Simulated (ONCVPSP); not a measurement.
# Pseudopotential generation for Ni: ONCV, LDA (Perdew-Wang 92)

Do these settings give a usable potential? It is generated, then checked for transferability, scattering, ghosts and hardness.

Program: ONCVPSP 4.0.1.1 (patched build). Reference atom: LDA (Perdew-Wang 92), scalar-relativistic, spherical and spin-unpolarised. All values are calculated.

### 1 Settings

The settings as typed:

```json
{
 "element": "nickel (Ni, Z = 28)",
 "type": "optimised norm-conserving Vanderbilt (ONCV)",
 "frozen core": "[Ne]",
 "valence charge": "18",
 "reference configuration": "3s2 3p6 3d8 4s2",
 "partial waves": "3s+4s: rc 1.25 bohr, ncon 4, nbas 8, qcut 11.8 1/bohr, 2 projectors; 3p: rc 0.90 bohr, ncon 4, nbas 8, qcut 16.2 1/bohr, 1 projector; 3d: rc 1.10 bohr, ncon 4, nbas 9, qcut 12.6 1/bohr, 2 projectors, debl 2.1 Ha",
 "local potential": "polynomial inside 0.65 bohr (lpopt 4, dvloc0 2 Ha)",
 "core correction": "Teter function, fcfact 4, rcfact 1.55"
}
```

The nodes and maxima of the atom's own shells, from an earlier all-electron run, set the scale for the radii.

All-electron outer shells of the reference configuration (LDA (PZ), scalar-relativistic, ld1.x):

| shell | level (eV) | outermost node (bohr) | outermost maximum (bohr) |
| --- | --- | --- | --- |
| 2p | -844.17 | – | 0.16 |
| 3s | -110.50 | 0.30 | 0.64 |
| 3p | -71.26 | 0.27 | 0.65 |
| 3d | -9.14 | – | 0.63 |
| 4s | -5.87 | 0.92 | 2.21 |
| 4p | -1.34 | 1.00 | 3.14 |

### 2 Generating the potential

Ni.dat

```
# ATOM AND REFERENCE CONFIGURATION
# atsym  z   nc   nv     iexc    psfile
  Ni 28.00    3    4  -001012      upf
#
#   n    l    f
    1    0    2.00
    2    0    2.00
    2    1    6.00
    3    0    2.00
    3    1    6.00
    3    2    8.00
    4    0    2.00
#
# PSEUDOPOTENTIAL AND OPTIMIZATION
# lmax
    2
#
#   l,   rc,      ep,       ncon, nbas, qcut
    0    1.25    0.00    4    8   11.80
    1    0.90    0.00    4    8   16.20
    2    1.10    0.00    4    9   12.60
#
# LOCAL POTENTIAL
# lloc, lpopt,  rc(5),   dvloc0
    4    4    0.65    2.00
#
# VANDERBILT-KLEINMAN-BYLANDER PROJECTORs
# l, nproj, debl
    0    2    0.80
    1    1    2.00
    2    2    2.10
#
# MODEL CORE CHARGE
# icmod, fcfact, rcfact
    3    4.00    1.55
#
# LOG DERIVATIVE ANALYSIS
# epsh1, epsh2, depsh
   -6.00    5.00    0.04
#
# OUTPUT GRID
# rlmax, drl
    6.00    0.01
#
# TEST CONFIGURATIONS
# ncnf
    4
# nvcnf
#   n    l    f
    4
    3    0    2.00
    3    1    6.00
    3    2    8.00
    4    0    1.00
#
    4
    3    0    2.00
    3    1    6.00
    3    2    8.00
    4    0    0.00
#
    4
    3    0    2.00
    3    1    6.00
    3    2    7.00
    4    0    0.00
#
    5
    3    0    2.00
    3    1    6.00
    3    2    8.00
    4    0    0.00
    4    1    1.00
#
```

On the command line:

```sh
$ oncvpsp.x < Ni.dat > Ni.out
```

Output in Ni.out (without the consistency checks and plot data):

```text
ONCVPSP  (Optimized Norm-Conservinng Vanderbilt PSeudopotential)
scalar-relativistic version 4.0.1.1, modified

#   n    l    f        energy (Ha)
    1    0    2.00    -3.0116500E+02
    2    0    2.00    -3.6008068E+01
    2    1    6.00    -3.1022103E+01
    3    0    2.00    -4.0608346E+00
    3    1    6.00    -2.6187495E+00
    3    2    8.00    -3.3590010E-01
    4    0    2.00    -2.1533508E-01

Reference configufation results
  iterations    33
  all-electron total energy (Ha)   -1.51806003D+03

Begin loop to  construct optimized pseudo wave functions
and semi-local pseudopoentials for all angular momenta

Calculating optimized projector #   1

 for l=   0

    Fraction of norm inside rc  0.947763
    Optimizing pswf for qcut=  11.79 a_B^-1,  ecut=  69.52 Ha
    Residual kinetic energy error=  4.39D-08 Ha

    Energy error per electron        Cutoff
         Ha          eV             Ha
         0.01000     0.27211       30.17
         0.00100     0.02721       41.25
         0.00010     0.00272       49.80
         0.00001     0.00027       56.54

Calculating optimized projector #   2

 for l=   0

    Fraction of norm inside rc  0.040155
    Optimizing pswf for qcut=  11.79 a_B^-1,  ecut=  69.52 Ha
    Residual kinetic energy error=  3.43D-08 Ha

    Energy error per electron        Cutoff
         Ha          eV             Ha
         0.01000     0.27211       10.54
         0.00100     0.02721       34.44
         0.00010     0.00272       45.78
         0.00001     0.00027       54.47

Calculating optimized projector #   1

 for l=   1

    Fraction of norm inside rc  0.701415
    Optimizing pswf for qcut=  16.20 a_B^-1,  ecut= 131.15 Ha
    Residual kinetic energy error=  8.77D-08 Ha

    Energy error per electron        Cutoff
         Ha          eV             Ha
         0.01000     0.27211       31.41
         0.00100     0.02721       73.00
         0.00010     0.00272       93.42
         0.00001     0.00027      108.19

   Wellstate for l =  2  n =  5
     eigenvalue =   1.7641
     asymptotic potential =   2.2641
     half-point radius =  3.7971

Calculating optimized projector #   1

 for l=   2

    Fraction of norm inside rc  0.665698
    Optimizing pswf for qcut=  12.61 a_B^-1,  ecut=  79.51 Ha
    Residual kinetic energy error=  7.88D-05 Ha

    Energy error per electron        Cutoff
         Ha          eV             Ha
         0.01000     0.27211       59.46
         0.00100     0.02721       69.36
         0.00010     0.00272       78.25
         0.00001     0.00027      239.71

Calculating optimized projector #   2

 for l=   2

    Fraction of norm inside rc  0.055802
    Optimizing pswf for qcut=  12.61 a_B^-1,  ecut=  79.51 Ha
    Residual kinetic energy error=  5.02D-05 Ha

    Energy error per electron        Cutoff
         Ha          eV             Ha
         0.01000     0.27211       53.68
         0.00100     0.02721       66.68
         0.00010     0.00272       76.57
         0.00001     0.00027      113.26

Construct Vanderbilt / Kleinmman-Bylander projectors

B matrix Hermiticity error, ll=   0
   1   2    4.1915E-04

  Orthonormal projector coefficients  1.7741E+01  3.5139E+00

B matrix Hermiticity error, ll=   2
   1   2   -2.1341E-04

  Orthonormal projector coefficients -8.9362E+00 -3.0646E+00

Model core correction analysis
  based on d2Exc/dn_idn_j

d2excae - all-electron derivatives

   -4.136635D-02   -3.877816D-02   -2.909419D-02   -2.193814D-03
   -3.877828D-02   -3.729596D-02   -2.854076D-02   -2.654563D-03
   -2.909448D-02   -2.854094D-02   -2.592944D-02   -6.832476D-03
   -2.193812D-03   -2.654503D-03   -6.831223D-03   -2.949900D-02

d2excps - pseudofunction derivatives with no core correction

   -4.664730D-02   -4.175536D-02   -3.248967D-02   -2.632200D-03
   -4.175570D-02   -4.004996D-02   -3.236408D-02   -2.849207D-03
   -3.249001D-02   -3.236427D-02   -2.839327D-02   -6.951053D-03
   -2.632286D-03   -2.849154D-03   -6.949804D-03   -2.952930D-02

rms 2nd derivative error    2.646413E-03

rmatch, rhocmatch    0.3735   61.0413

Teter function model core charge with specified parameters

d2excps - pseudofunction derivatives with core correction

   -3.802853D-02   -3.660787D-02   -2.936709D-02   -2.108955D-03
   -3.660786D-02   -3.628939D-02   -2.987850D-02   -2.548429D-03
   -2.936721D-02   -2.987863D-02   -2.667807D-02   -6.773493D-03
   -2.108941D-03   -2.548361D-03   -6.772239D-03   -2.949712D-02

rms 2nd derivative error    1.272478E-03

Pseudoatom total energy -169.174778

Diagnostic tests using Vanderbilt-Kleinman-Bylander pseudopotentials
  1 or more projectors used as specified by nproj input data

   l    rcore       rmatch      e in        delta e   norm test  slope test

   0   1.2503915   1.2883561  -4.0608346   0.0000068   1.0002192   1.0002039
   0   1.2503915   1.2883561  -0.2153351   0.0000062   1.0000482   1.0000388

   1   0.9052219   0.9327064  -2.6187495  -0.0000593   0.9999909   1.0000365

   2   1.1027788   1.1362616  -0.3359001  -0.0000060   1.0001291   1.0001352
   2   1.1027788   1.1362616   1.7640999   0.0000012   1.0003464   1.0003464

 Testing for bound ghosts
   n   l    E NL Schr. Eq   E Basis Diag.   E Cutoff

   1   0       -4.060828       -4.060823    168.94
   2   0       -0.215329       -0.057509    168.94

   2   1       -2.618809       -2.617188    271.25

   3   2       -0.335906       -0.324284    364.29

 Testing for highly-localized positive-energy ghosts
       l    <radius>/rc     E Basis Diag.   E Cutoff

Test configuration 0

   n   l     f        eae           eps        diff
   1   0  2.0000 -301.16499621
   2   0  2.0000  -36.00806778
   2   1  6.0000  -31.02210308
   3   0  2.0000   -4.06083458   -4.06082780    6.78D-06
   3   1  6.0000   -2.61874951   -2.61880884   -5.93D-05
   3   2  8.0000   -0.33590010   -0.33590614   -6.04D-06
   4   0  2.0000   -0.21533508   -0.21532893    6.15D-06

    Total energies and differences
      AE_ref= -1.51806003D+03  AE_tst= -1.51806003D+03  dif=  0.00D+00
      PS_ref= -1.69174778D+02  PS_tst= -1.69174778D+02  dif= -4.55D-13
      PSP excitation error=  4.55D-13

Test configuration 1

   n   l     f        eae           eps        diff
   1   0  2.0000 -301.50453291
   2   0  2.0000  -36.34041251
   2   1  6.0000  -31.35507187
   3   0  2.0000   -4.39856387   -4.39843881    1.25D-04
   3   1  6.0000   -2.95686622   -2.95676476    1.01D-04
   3   2  8.0000   -0.67117590   -0.67134409   -1.68D-04
   4   0  1.0000   -0.49632983   -0.49626579    6.40D-05

    Total energies and differences
      AE_ref= -1.51806003D+03  AE_tst= -1.51770746D+03  dif=  3.53D-01
      PS_ref= -1.69174778D+02  PS_tst= -1.68822196D+02  dif=  3.53D-01
      PSP excitation error= -4.35D-06

Test configuration 2

   n   l     f        eae           eps        diff
   1   0  2.0000 -301.89807023
   2   0  2.0000  -36.72270517
   2   1  6.0000  -31.73833666
   3   0  2.0000   -4.78763583   -4.78746606    1.70D-04
   3   1  6.0000   -3.34620687   -3.34593254    2.74D-04
   3   2  8.0000   -1.05508246   -1.05552592   -4.43D-04

    Total energies and differences
      AE_ref= -1.51806003D+03  AE_tst= -1.51705871D+03  dif=  1.00D+00
      PS_ref= -1.69174778D+02  PS_tst= -1.68173513D+02  dif=  1.00D+00
      PSP excitation error=  5.49D-05

Test configuration 3

   n   l     f        eae           eps        diff
   1   0  2.0000 -302.64992471
   2   0  2.0000  -37.49529491
   2   1  6.0000  -32.50886414
   3   0  2.0000   -5.51529643   -5.51695264   -1.66D-03
   3   1  6.0000   -4.06588002   -4.06650029   -6.20D-04
   3   2  7.0000   -1.74158158   -1.74090144    6.80D-04

    Total energies and differences
      AE_ref= -1.51806003D+03  AE_tst= -1.51566947D+03  dif=  2.39D+00
      PS_ref= -1.69174778D+02  PS_tst= -1.66784106D+02  dif=  2.39D+00
      PSP excitation error= -1.05D-04

Test configuration 4

   n   l     f        eae           eps        diff
   1   0  2.0000 -301.56469700
   2   0  2.0000  -36.39728413
   2   1  6.0000  -31.41204065
   3   0  2.0000   -4.45882361   -4.45813953    6.84D-04
   3   1  6.0000   -3.01710916   -3.01635022    7.59D-04
   3   2  8.0000   -0.72910690   -0.72876564    3.41D-04
   4   1  1.0000   -0.31808941   -0.31848818   -3.99D-04

    Total energies and differences
      AE_ref= -1.51806003D+03  AE_tst= -1.51749532D+03  dif=  5.65D-01
      PS_ref= -1.69174778D+02  PS_tst= -1.68610808D+02  dif=  5.64D-01
      PSP excitation error=  7.43D-04
```

Wall time 5.3 s (1 thread of Neoverse-N1, shared host).

All-electron and pseudo partial waves u(r) = r·R(r), from the program's wave files:

```
r (bohr)    3s AE   3s PS   3d AE   3d PS
   0.062   0.1060  0.1463  0.0308  0.0051
   0.125  -0.5599  0.2968  0.1519  0.0395
   0.188  -0.6690  0.4497  0.3265  0.1232
   0.250  -0.3661  0.6008  0.5052  0.2579
   0.312   0.0867  0.7481  0.6632  0.4331
   0.375   0.5307  0.8875  0.7905  0.6282
   0.438   0.8813  1.0090  0.8820  0.8112
   0.500   1.1142  1.1036  0.9396  0.9537
   0.562   1.2457  1.1680  0.9704  1.0447
   0.625   1.2947  1.1992  0.9799  1.0821
   0.688   1.2812  1.1961  0.9730  1.0730
   0.750   1.2264  1.1624  0.9545  1.0333
   0.812   1.1460  1.1040  0.9280  0.9785
   0.875   1.0498  1.0258  0.8957  0.9204
   0.938   0.9480  0.9361  0.8600  0.8682
   1.000   0.8480  0.8429  0.8231  0.8245
   1.062   0.7519  0.7502  0.7855  0.7855
   1.125   0.6605  0.6601  0.7474  0.7473
   1.188   0.5768  0.5767  0.7099  0.7098
   1.250   0.5022  0.5021  0.6739  0.6738
   1.312   0.4355  0.4354  0.6391  0.6390
   1.375   0.3755  0.3754  0.6051  0.6051
   1.438   0.3228  0.3227  0.5727  0.5726
   1.500   0.2774  0.2773  0.5422  0.5421
   1.562   0.2379  0.2378  0.5132  0.5132
   1.625   0.2030  0.2030  0.4853  0.4852
```

Densities times 4π (e/bohr³); a dash where the program caps the true core:

```csv
r (bohr),pseudo valence,true core,model core
0.062,13.1,–,235.4
0.188,25.48,–,174.3
0.312,49.2,166.1,94.78
0.438,66.92,20.64,35.47
0.562,62.66,2.428,8.61
0.688,44.16,0.267,1.027
0.812,26.61,0.03011,0.02368
0.938,15.09,0.003303,0.004646
1.062,8.778,0.0003818,0.001579
1.188,5.183,4.3e-05,5.987e-05
1.312,3.19,5.076e-06,0.0001821
1.438,2.037,5.633e-07,1.24e-06
1.562,1.373,1e-07,2.42e-05
```

### 3 The configuration tests of the same run

The tests as a table, with energies relative to 3s2 3p6 3d8 4s2.

| valence configuration | charge | ΔE all-electron (eV) | error AE − PS (meV) |
| --- | --- | --- | --- |
| 3s2 3p6 3d8 4s1 | +1 | 9.594 | -0.1 |
| 3s2 3p6 3d8 4s0 | +2 | 27.247 | +1.5 |
| 3s2 3p6 3d7 4s0 | +3 | 65.051 | -2.9 |
| 3s2 3p6 3d8 4s0 4p1 | +1 | 15.367 | +20 |

### 4 Scattering by logarithmic derivatives

Taken from the files of the generation run. The phase is arctan(r·R′/R) of the radial function R, unwrapped, with energies in Ha. A pole is an energy at which the radial function vanishes at the test radius. The pseudo phase is shifted by a multiple of π to meet the all-electron one at the reference energy. Levels narrower than the energy grid can be missing from the poles. The last column is the largest difference on the grid between −0.5 and +0.5 Ha.

| channel | radius (bohr) | reference (Ha) | poles AE | poles PS | window around the reference with phases within 0.05 rad (Ha) | largest difference near zero (rad) |
| --- | --- | --- | --- | --- | --- | --- |
| s | 1.27 | -0.22 | -3.42 | -3.42 | the whole range | 0.000 |
| p | 0.92 | -2.62 | 1.29 | 1.21 | the whole range | 0.003 |
| d | 1.12 | -0.34 | 1.26 | 1.26 | the whole range | 0.000 |

Phases (rad) along the scan:

```csv
E (Ha),p AE,p PS,d AE,d PS
-5.96,0.449,0.442,1.206,1.206
-5.40,0.178,0.170,1.177,1.177
-4.84,-0.159,-0.166,1.141,1.141
-4.28,-0.504,-0.508,1.093,1.093
-3.72,-0.789,-0.791,1.028,1.028
-3.16,-0.999,-1.000,0.932,0.932
-2.60,-1.149,-1.149,0.780,0.780
-2.04,-1.259,-1.259,0.512,0.512
-1.48,-1.341,-1.342,0.022,0.022
-0.92,-1.406,-1.407,-0.618,-0.618
-0.36,-1.458,-1.460,-1.071,-1.071
0.20,-1.502,-1.504,-1.323,-1.323
0.76,-1.539,-1.543,-1.475,-1.475
1.32,-1.573,-1.577,-1.581,-1.581
1.88,-1.603,-1.609,-1.667,-1.667
2.44,-1.632,-1.639,-1.746,-1.746
3.00,-1.660,-1.669,-1.827,-1.827
3.56,-1.687,-1.699,-1.920,-1.920
4.12,-1.714,-1.730,-2.041,-2.041
4.68,-1.743,-1.763,-2.214,-2.213
```

### 5 Convergence and ghost test

Read off the output, the cutoffs (Ha) at which the residual kinetic energy of the hardest occupied pseudo-wave falls to 1 and 0.1 mHa per electron: 73 Ha and 93 Ha.

The program's own ghost test: no bound ghost flagged; no localised positive-energy state flagged.

Cutoff (Ha) at which the first wave of each channel reaches a given error (Ha per electron):

| error | s | p | d |
| --- | --- | --- | --- |
| 1.0e-02 | 30.2 | 31.4 | 59.5 |
| 3.2e-03 | 36.2 | 57.2 | 64.7 |
| 1.0e-03 | 41.2 | 73.0 | 69.4 |
| 3.2e-04 | 45.8 | 84.2 | 73.7 |
| 1.0e-04 | 49.8 | 93.4 | 78.3 |
| 3.2e-05 | 53.2 | 101.0 | 131.2 |
| 1.0e-05 | 56.5 | 108.2 | 239.7 |

### 6 Results

| quantity | value |
| --- | --- |
| cutoffs for 1 and 0.1 mHa per electron, occupied waves | 73 Ha and 93 Ha |
| bound ghosts | none found |
| GHOST(+) flags | none at low energy |
| largest test error (AE − PS) | +20 meV, for 3s2 3p6 3d8 4s0 4p1 |
| largest phase difference near zero energy, channels read | 0.003 rad |
| rms error of d²Exc/dn², without and with the model core | 2.65 and 1.27 mHa |

**Reading.** The worst unpolarised test, 3s2 3p6 3d8 4s0 4p1, is off by 20 meV on 15.4 eV; by total energies transferability rates as good. By its cutoff, 73 Ha for the looser tolerance, it is very hard. The program's ghost test flags no bound state. Near zero energy the phases of the channels with partial waves agree within 0.003 rad. All of this concerns the isolated atom, not yet a solid.
